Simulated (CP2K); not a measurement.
# CH5GaNO (SMILES C[O][Ga][NH2]), step by step

Aim: a structure relaxation (GFN2-xTB), then a short trajectory (GFN2-xTB) of CH5GaNO. 

Program for the calculation: CP2K 2026.2.

2 further runs of the same task are left out: 2 set aside as unsound or not needed.

**1. The molecule**

The species is CH5GaNO (9 atoms), meant as a doublet with charge 0. SMILES: `C[O][Ga][NH2]`. Geometry: a GFN2-xTB relaxation, a rough one for these elements and not checked as a minimum. This is one conformer, not always the lowest. The run starts from this shape.

Bond lengths: C1–O2 1.402 Å, O2–Ga3 1.773 Å, Ga3–N4 1.979 Å, C1–H5 1.094 Å, C1–H6 1.094 Å, C1–H7 1.094 Å, N4–H8 1.019 Å, N4–H9 1.018 Å. Some angles: C1–O2–Ga3 161.2°, O2–Ga3–N4 110.1°, O2–C1–H5 109.5°, O2–C1–H6 109.6°, O2–C1–H7 111.4°, Ga3–N4–H8 108.8°, Ga3–N4–H9 111.7°, H5–C1–H6 109.2°, H5–C1–H7 108.5°, H6–C1–H7 108.6°.

**2. A structure relaxation at GFN2-xTB (run 1)**

Contents of calc.inp:

```
&FORCE_EVAL
  METHOD QUICKSTEP
  &DFT
    CHARGE 0
    MULTIPLICITY 2
    UKS T
    # Quickstep
    &QS
      METHOD XTB
      EPS_DEFAULT 1.0E-10
      &XTB
        GFN_TYPE TBLITE
        &TBLITE
          METHOD GFN2
        &END TBLITE
        CHECK_ATOMIC_CHARGES F
      &END XTB
    &END QS
    # no periodic images
    &POISSON
      PERIODIC NONE
      POISSON_SOLVER ANALYTIC
    &END POISSON
    # SCF settings
    &SCF
      SCF_GUESS ATOMIC
      EPS_SCF 1.0E-06
      MAX_SCF 150
      ADDED_MOS 8
      &DIAGONALIZATION
        ALGORITHM STANDARD
      &END DIAGONALIZATION
      &MIXING
        METHOD DIRECT_P_MIXING
        ALPHA 0.4
      &END MIXING
      &SMEAR ON
        METHOD FERMI_DIRAC
        ELECTRONIC_TEMPERATURE [K] 300
      &END SMEAR
    &END SCF
    &PRINT
      &MOMENTS
        PERIODIC F
        REFERENCE COM
        MAX_MOMENT 1
      &END MOMENTS
      &MULLIKEN OFF
      &END MULLIKEN
      &HIRSHFELD OFF
      &END HIRSHFELD
    &END PRINT
  &END DFT
  &SUBSYS
    &CELL
      ABC [angstrom] 13.4 14.9 14
      PERIODIC NONE
    &END CELL
    &COORD
      UNIT bohr
      C      1.1245949     2.6031166    -2.1468990
      O      0.7552101     0.6229482    -0.4263411
      Ga     1.3463732    -1.6804768     1.9335111
      N     -1.8805421    -3.1035917     3.1776123
      H      0.5557685     1.9887856    -4.0373432
      H     -0.0189540     4.2307000    -1.5866141
      H      3.1071822     3.1836594    -2.2135307
      H     -3.2327167    -2.8434142     1.8327320
      H     -1.7568973    -5.0017082     3.4668915
    &END COORD
    &TOPOLOGY
      &CENTER_COORDINATES
      &END CENTER_COORDINATES
    &END TOPOLOGY
  &END SUBSYS
&END FORCE_EVAL

# ionic moves
&MOTION
  &GEO_OPT
    OPTIMIZER LBFGS
    MAX_ITER 100
    MAX_FORCE 4.5E-04
    RMS_FORCE 3.0E-04
  &END GEO_OPT
  &PRINT
    &TRAJECTORY
      &EACH
        GEO_OPT 1
      &END EACH
    &END TRAJECTORY
    &FORCES ON
      &EACH
        GEO_OPT 1
      &END EACH
    &END FORCES
    &RESTART OFF
    &END RESTART
    &RESTART_HISTORY OFF
    &END RESTART_HISTORY
  &END PRINT
&END MOTION

&GLOBAL
  PROJECT_NAME calc
  RUN_TYPE GEO_OPT
  PRINT_LEVEL LOW
&END GLOBAL
```

Run with:

```
OMP_NUM_THREADS=1 cp2k.psmp -i calc.inp > calc.out 2>&1
```

The log of the run, shortened:

```text
CP2K| version string:                                       CP2K version 2026.2
[...]
 GLOBAL| Method name                                                        CP2K
[...]
 GLOBAL| Run type                                                        GEO_OPT
[...]
                             - Atoms:                                          9
[...]
                             - Spherical basis functions:                     26
[...]
 Number of electrons:                                                         12
[...]
  *** SCF run converged in    16 steps ***
[...]
 ENERGY| Total FORCE_EVAL ( QS ) energy [hartree]            -12.876742966038162
[...]
 OPT| Step number                                                              1
[...]
 OPT| Total energy [hartree]                                      -12.8767506384
[...]
 OPT| Step number                                                              2
[...]
 OPT| Total energy [hartree]                                      -12.8767714379
[...]
 OPT| Step number                                                              3
[...]
 OPT| Total energy [hartree]                                      -12.8767737822
[...]
 ***                    GEOMETRY OPTIMIZATION COMPLETED                      ***
[...]
  *** SCF run converged in     2 steps ***
[...]
  Fermi energy:                                                -0.35194594661116
[...]
 TB_DIPOLE| Moment [Debye]          0.04569228      -0.91147933      -0.15150179
 TB_DIPOLE| Derivative [a.u.]       0.00000000       0.00000000       0.00000000
 ENERGY| Total FORCE_EVAL ( QS ) energy [hartree]            -12.876773782151277
[...]
```

Run time: 1.2 s. Hardware: 1 thread of Intel Xeon Platinum 8488C (Sapphire Rapids), shared host; peak memory 0.19 GiB.

Steps, from the record of the run:

```tsv
step	energy from the first frame kept (eV)	largest force (eV/Å)
1	0.0000	0.1989
2	-0.0006	0.0323
3	-0.0006	0.0234
4	-0.0006	0.0234
```

After the run. Bond lengths: C1–O2 1.402 Å, O2–Ga3 1.768 Å, Ga3–N4 1.992 Å, C1–H5 1.094 Å, C1–H6 1.094 Å, C1–H7 1.094 Å, N4–H8 1.019 Å, N4–H9 1.019 Å. Some angles: C1–O2–Ga3 161.5°, O2–Ga3–N4 110.2°, O2–C1–H5 109.6°, O2–C1–H6 109.7°, O2–C1–H7 111.2°, Ga3–N4–H8 108.1°, Ga3–N4–H9 111.1°, H5–C1–H6 109.2°, H5–C1–H7 108.6°, H6–C1–H7 108.6°.

(Continued in part 2 of 2.)
